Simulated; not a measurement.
# Filling a hard-walled sphere of radius 1.47 bohr*, 38 to 43 electrons, part 2 of 2

a radial solver, non-relativistic spin-polarised Kohn-Sham, LDA (Slater exchange, Perdew-Wang correlation), spherically averaged shells.

### 5 Electron number 41

Trying: add 1g up. Settings of this run:

```ini
kind = hard wall
xc = PW
radius = 1.47  # bohr
z = 0  # e
electrons = 41
background = 0  # e
configuration = 1s2 1p6 1d10 2s2 1f14 1g(up 7, down 0)
```

From the run's result record (rounded, not every field):

```text
{
  "status": "converged",
  "energy_total [hartree]": 1107.63228,
  "energy_kinetic [hartree]": 416.1928,
  "energy_external [hartree]": 0.0,
  "energy_hartree [hartree]": 743.6699,
  "energy_xc [hartree]": -52.23044,
  "energy_background [hartree]": 0.0,
  "orbitals [level, occupation, hartree, mean radius in bohr]": [
    ["1s up", 1, 39.2207, 0.941749],
    ["1p up", 3, 40.5981, 0.998136],
    ["1d up", 5, 42.8388, 1.04042],
    ["2s up", 1, 46.7058, 0.66874],
    ["1f up", 7, 45.8277, 1.07367],
    ["1g up", 7, 49.5025, 1.10078],
    ["1s down", 1, 39.3605, 0.937655],
    ["1p down", 3, 40.7536, 0.996025],
    ["1d down", 5, 43.0055, 1.03924],
    ["2s down", 1, 46.7688, 0.670272],
    ["1f down", 7, 46.0022, 1.073]
  ],
  "r2_mean [bohr^2]": 1.112971,
  "mag [bohr magneton]": 7,
  "err": 1.8e-10
}
```

Trying: add 1g down. Changed: configuration = 1s2 1p6 1d10 2s2 1f14 1g(up 6, down 1).

Result:

```text
{
  "status": "converged",
  "energy_total [hartree]": 1107.786,
  "energy_kinetic [hartree]": 416.1952,
  "energy_external [hartree]": 0.0,
  "energy_hartree [hartree]": 743.6668,
  "energy_xc [hartree]": -52.07605,
  "energy_background [hartree]": 0.0,
  "orbitals [level, occupation, hartree, mean radius in bohr]": [
    ["1s up", 1, 39.2388, 0.941232],
    ["1p up", 3, 40.6182, 0.997873],
    ["1d up", 5, 42.8603, 1.04027],
    ["2s up", 1, 46.7136, 0.668922],
    ["1f up", 7, 45.8502, 1.07359],
    ["1g up", 6, 49.5256, 1.10074],
    ["1s down", 1, 39.3384, 0.938322],
    ["1p down", 3, 40.7289, 0.996374],
    ["1d down", 5, 42.9789, 1.03944],
    ["2s down", 1, 46.7585, 0.67001],
    ["1f down", 7, 45.9744, 1.07311],
    ["1g down", 1, 49.6535, 1.10047]
  ],
  "r2_mean [bohr^2]": 1.112982,
  "mag [bohr magneton]": 5,
  "err": 1.7e-09
}
```

Trying: add 2p up. Changed: configuration = 1s2 1p6 1d10 2s2 1f14 2p(up 1, down 0) 1g(up 6, down 0).

Result:

```text
{
  "status": "converged",
  "energy_total [hartree]": 1109.08953,
  "energy_kinetic [hartree]": 414.8918,
  "energy_external [hartree]": 0.0,
  "energy_hartree [hartree]": 746.196,
  "energy_xc [hartree]": -51.9983,
  "energy_background [hartree]": 0.0,
  "orbitals [level, occupation, hartree, mean radius in bohr]": [
    ["1s up", 1, 39.3122, 0.947063],
    ["1p up", 3, 40.6694, 1.00076],
    ["1d up", 5, 42.8964, 1.04196],
    ["2s up", 1, 46.9207, 0.669366],
    ["1f up", 7, 45.8753, 1.07467],
    ["2p up", 1, 51.0628, 0.772478],
    ["1g up", 6, 49.5426, 1.10147],
    ["1s down", 1, 39.4636, 0.945878],
    ["1p down", 3, 40.8251, 0.999972],
    ["1d down", 5, 43.056, 1.0414],
    ["2s down", 1, 47.0612, 0.66957],
    ["1f down", 7, 46.0387, 1.07428]
  ],
  "r2_mean [bohr^2]": 1.103097,
  "mag [bohr magneton]": 7,
  "err": 1.1e-10
}
```

Trying: move 1g up to 1g down: the same state as a run above.

| candidate | configuration | above the lowest (hartree*) |
| --- | --- | --- |
| add 1g up | 1s2 1p6 1d10 2s2 1f14 1g(up 7, down 0) | lowest |
| add 1g down | 1s2 1p6 1d10 2s2 1f14 1g(up 6, down 1) | 0.154 |
| add 2p up | 1s2 1p6 1d10 2s2 1f14 2p(up 1, down 0) 1g(up 6, down 0) | 1.46 |
| move 1g up to 1g down | 1s2 1p6 1d10 2s2 1f14 1g(up 6, down 1) | 0.154 |

Kept: 1s2 1p6 1d10 2s2 1f14 1g(up 7, down 0).

### 6 42 electrons

Trying: add 1g up. Settings of this run:

```ini
kind = hard wall
xc = PW
radius = 1.47  # bohr
z = 0  # e
electrons = 42
background = 0  # e
configuration = 1s2 1p6 1d10 2s2 1f14 1g(up 8, down 0)
```

From the run's result record (rounded, not every field):

```text
{
  "status": "converged",
  "energy_total [hartree]": 1157.54123,
  "energy_kinetic [hartree]": 432.7028,
  "energy_external [hartree]": 0.0,
  "energy_hartree [hartree]": 778.834,
  "energy_xc [hartree]": -53.99555,
  "energy_background [hartree]": 0.0,
  "orbitals [level, occupation, hartree, mean radius in bohr]": [
    ["1s up", 1, 40.0636, 0.943997],
    ["1p up", 3, 41.433, 0.999699],
    ["1d up", 5, 43.6658, 1.04159],
    ["2s up", 1, 47.563, 0.668082],
    ["1f up", 7, 46.6474, 1.0746],
    ["1g up", 8, 50.3154, 1.10153],
    ["1s down", 1, 40.2214, 0.939433],
    ["1p down", 3, 41.6082, 0.997348],
    ["1d down", 5, 43.8535, 1.04029],
    ["2s down", 1, 47.6336, 0.669769],
    ["1f down", 7, 46.8437, 1.07386]
  ],
  "r2_mean [bohr^2]": 1.117886,
  "mag [bohr magneton]": 8,
  "err": 2.1e-10
}
```

Trying: add 1g down. Changed: configuration = 1s2 1p6 1d10 2s2 1f14 1g(up 7, down 1).

Result:

```text
{
  "status": "converged",
  "energy_total [hartree]": 1157.71767,
  "energy_kinetic [hartree]": 432.7055,
  "energy_external [hartree]": 0.0,
  "energy_hartree [hartree]": 778.8306,
  "energy_xc [hartree]": -53.81835,
  "energy_background [hartree]": 0.0,
  "orbitals [level, occupation, hartree, mean radius in bohr]": [
    ["1s up", 1, 40.0812, 0.943501],
    ["1p up", 3, 41.4526, 0.999447],
    ["1d up", 5, 43.6867, 1.04146],
    ["2s up", 1, 47.5706, 0.668253],
    ["1f up", 7, 46.6692, 1.07452],
    ["1g up", 7, 50.3378, 1.10149],
    ["1s down", 1, 40.1992, 0.940096],
    ["1p down", 3, 41.5835, 0.997695],
    ["1d down", 5, 43.827, 1.04048],
    ["2s down", 1, 47.6233, 0.669509],
    ["1f down", 7, 46.8159, 1.07397],
    ["1g down", 1, 50.4887, 1.10118]
  ],
  "r2_mean [bohr^2]": 1.117897,
  "mag [bohr magneton]": 6,
  "err": 1.6e-10
}
```

Trying: add 2p up. Changed: configuration = 1s2 1p6 1d10 2s2 1f14 2p(up 1, down 0) 1g(up 7, down 0).

Result:

```text
{
  "status": "converged",
  "energy_total [hartree]": 1159.03829,
  "energy_kinetic [hartree]": 431.4056,
  "energy_external [hartree]": 0.0,
  "energy_hartree [hartree]": 781.382,
  "energy_xc [hartree]": -53.7493,
  "energy_background [hartree]": 0.0,
  "orbitals [level, occupation, hartree, mean radius in bohr]": [
    ["1s up", 1, 40.1543, 0.949282],
    ["1p up", 3, 41.5038, 1.00231],
    ["1d up", 5, 43.7229, 1.04314],
    ["2s up", 1, 47.7784, 0.668736],
    ["1f up", 7, 46.6946, 1.0756],
    ["2p up", 1, 51.9154, 0.77222],
    ["1g up", 7, 50.355, 1.10222],
    ["1s down", 1, 40.3239, 0.947619],
    ["1p down", 3, 41.6794, 1.00128],
    ["1d down", 5, 43.9039, 1.04244],
    ["2s down", 1, 47.9267, 0.669102],
    ["1f down", 7, 46.8801, 1.07513]
  ],
  "r2_mean [bohr^2]": 1.108221,
  "mag [bohr magneton]": 8,
  "err": 1.2e-10
}
```

Trying: move 1g up to 1g down: the same state as a run above.

| candidate | configuration | above the lowest (hartree*) |
| --- | --- | --- |
| add 1g up | 1s2 1p6 1d10 2s2 1f14 1g(up 8, down 0) | lowest |
| add 1g down | 1s2 1p6 1d10 2s2 1f14 1g(up 7, down 1) | 0.176 |
| add 2p up | 1s2 1p6 1d10 2s2 1f14 2p(up 1, down 0) 1g(up 7, down 0) | 1.50 |
| move 1g up to 1g down | 1s2 1p6 1d10 2s2 1f14 1g(up 7, down 1) | 0.176 |

Lowest: 1s2 1p6 1d10 2s2 1f14 1g(up 8, down 0).

From the same record, its empty bound levels (hartree) and its density (bohr, e/bohr³):

```text
empty: [["2p up", 51.751], ["2d up", 56.643], ["3s up", 58.721], ["1h up", 54.63], ["2p down", 51.838], ["1g down", 50.517], ["2d down", 56.745], ["3s down", 58.807], ["1h down", 54.836]]
r: [0.04229, 0.1154, 0.1886, 0.2617, 0.3349, 0.408, 0.4811, 0.5543, 0.6274, 0.7006, 0.7737, 0.8468, 0.92, 0.9931, 1.066, 1.139, 1.213, 1.286, 1.359, 1.432]
n: [2.965, 2.871, 2.702, 2.482, 2.245, 2.038, 1.92, 1.951, 2.19, 2.672, 3.389, 4.268, 5.153, 5.807, 5.969, 5.441, 4.199, 2.556, 1.02, 0.1211]
```

### 7 Electron number 43

Trying: add 1g up. Settings of this run:

```ini
kind = hard wall
xc = PW
radius = 1.47  # bohr
z = 0  # e
electrons = 43
background = 0  # e
configuration = 1s2 1p6 1d10 2s2 1f14 1g(up 9, down 0)
```

From the run's result record (rounded, not every field):

```text
{
  "status": "converged",
  "energy_total [hartree]": 1208.26309,
  "energy_kinetic [hartree]": 449.2417,
  "energy_external [hartree]": 0.0,
  "energy_hartree [hartree]": 814.8061,
  "energy_xc [hartree]": -55.78471,
  "energy_background [hartree]": 0.0,
  "orbitals [level, occupation, hartree, mean radius in bohr]": [
    ["1s up", 1, 40.906, 0.946209],
    ["1p up", 3, 42.2677, 1.00124],
    ["1d up", 5, 44.4927, 1.04276],
    ["2s up", 1, 48.42, 0.667439],
    ["1f up", 7, 47.4671, 1.07552],
    ["1g up", 9, 51.1283, 1.10228],
    ["1s down", 1, 41.0814, 0.941198],
    ["1p down", 3, 42.4621, 0.998661],
    ["1d down", 5, 44.7009, 1.04133],
    ["2s down", 1, 48.4979, 0.669268],
    ["1f down", 7, 47.6846, 1.07471]
  ],
  "r2_mean [bohr^2]": 1.122626,
  "mag [bohr magneton]": 9,
  "err": 2.4e-10
}
```

Trying: add 1g down. Changed: configuration = 1s2 1p6 1d10 2s2 1f14 1g(up 8, down 1).

Result:

```text
{
  "status": "converged",
  "energy_total [hartree]": 1208.4616,
  "energy_kinetic [hartree]": 449.2446,
  "energy_external [hartree]": 0.0,
  "energy_hartree [hartree]": 814.8023,
  "energy_xc [hartree]": -55.58537,
  "energy_background [hartree]": 0.0,
  "orbitals [level, occupation, hartree, mean radius in bohr]": [
    ["1s up", 1, 40.9232, 0.945733],
    ["1p up", 3, 42.2867, 1.001],
    ["1d up", 5, 44.5131, 1.04263],
    ["2s up", 1, 48.4273, 0.667599],
    ["1f up", 7, 47.4883, 1.07544],
    ["1g up", 8, 51.1501, 1.10224],
    ["1s down", 1, 41.0592, 0.941858],
    ["1p down", 3, 42.4374, 0.999006],
    ["1d down", 5, 44.6743, 1.04152],
    ["2s down", 1, 48.4876, 0.669011],
    ["1f down", 7, 47.6568, 1.07482],
    ["1g down", 1, 51.3234, 1.10189]
  ],
  "r2_mean [bohr^2]": 1.122639,
  "mag [bohr magneton]": 7,
  "err": 1.9e-10
}
```

Trying: add 2p up. Changed: configuration = 1s2 1p6 1d10 2s2 1f14 2p(up 1, down 0) 1g(up 8, down 0).

Result:

```text
{
  "status": "converged",
  "energy_total [hartree]": 1209.79955,
  "energy_kinetic [hartree]": 447.9484,
  "energy_external [hartree]": 0.0,
  "energy_hartree [hartree]": 817.3759,
  "energy_xc [hartree]": -55.52472,
  "energy_background [hartree]": 0.0,
  "orbitals [level, occupation, hartree, mean radius in bohr]": [
    ["1s up", 1, 40.9959, 0.951464],
    ["1p up", 3, 42.3378, 1.00384],
    ["1d up", 5, 44.5494, 1.0443],
    ["2s up", 1, 48.6357, 0.668123],
    ["1f up", 7, 47.5138, 1.07652],
    ["2p up", 1, 52.7677, 0.771968],
    ["1g up", 8, 51.1675, 1.10296],
    ["1s down", 1, 41.1834, 0.949347],
    ["1p down", 3, 42.533, 1.00258],
    ["1d down", 5, 44.7511, 1.04347],
    ["2s down", 1, 48.7915, 0.668636],
    ["1f down", 7, 47.7209, 1.07598]
  ],
  "r2_mean [bohr^2]": 1.113162,
  "mag [bohr magneton]": 9,
  "err": 1.3e-10
}
```

Trying: move 1g up to 1g down: the same state as a run above.

| candidate | configuration | above the lowest (hartree*) |
| --- | --- | --- |
| add 1g up | 1s2 1p6 1d10 2s2 1f14 1g(up 9, down 0) | lowest |
| add 1g down | 1s2 1p6 1d10 2s2 1f14 1g(up 8, down 1) | 0.199 |
| add 2p up | 1s2 1p6 1d10 2s2 1f14 2p(up 1, down 0) 1g(up 8, down 0) | 1.54 |
| move 1g up to 1g down | 1s2 1p6 1d10 2s2 1f14 1g(up 8, down 1) | 0.199 |

The series goes on from 1s2 1p6 1d10 2s2 1f14 1g(up 9, down 0).

### 8 The series side by side

| N | configuration | unpaired | chemical potential (hartree*) | addition energy (hartree*) | rms radius (bohr*) |
| --- | --- | --- | --- | --- | --- |
| 38 | 1s2 1p6 1d10 2s2 1f14 1g(up 4, down 0) | 4 | 46.66 | 0.812 | 1.05 |
| 39 | 1s2 1p6 1d10 2s2 1f14 1g(up 5, down 0) | 5 | 47.47 | 0.812 | 1.05 |
| 40 | 1s2 1p6 1d10 2s2 1f14 1g(up 6, down 0) | 6 | 48.28 | 0.813 | 1.05 |
| 41 | 1s2 1p6 1d10 2s2 1f14 1g(up 7, down 0) | 7 | 49.10 | 0.813 | 1.05 |
| 42 | 1s2 1p6 1d10 2s2 1f14 1g(up 8, down 0) | 8 | 49.91 | 0.813 | 1.06 |
| 43 | 1s2 1p6 1d10 2s2 1f14 1g(up 9, down 0) | 9 | 50.72 | - | 1.06 |

Chemical potential E(N) - E(N-1); addition energy E(N+1) + E(N-1) - 2E(N).

Density of N = 43:

r (bohr*), 1000 × density and a bar:
```
     0.04    2953.40 ###############
     0.15    2784.30 ##############
     0.26    2472.60 ############
     0.37    2126.00 ##########
     0.48    1911.60 #########
     0.59    2035.40 ##########
     0.70    2675.50 #############
     0.81    3848.90 ###################
     0.92    5236.40 ##########################
     1.03    6107.50 ##############################
     1.14    5607.90 ############################
     1.25    3535.80 #################
     1.36    1061.00 #####
     1.47       0.74
```

### 9 What came out

This closing draws on all 2 parts.

```
               quantity                                   value
     closed shells at N                      none in this range
most unpaired electrons                             9 at N = 43
configuration at N = 43  1s2 1p6 1d10 2s2 1f14 1g(up 9, down 0)
```

No closed-shell configuration falls in this range. Among the lowest states kept at each count, up to 9 electrons are unpaired (N = 43), since exchange favours parallel spins. The model keeps every shell spherical, so real clusters and dots, which can deform, may order levels otherwise.
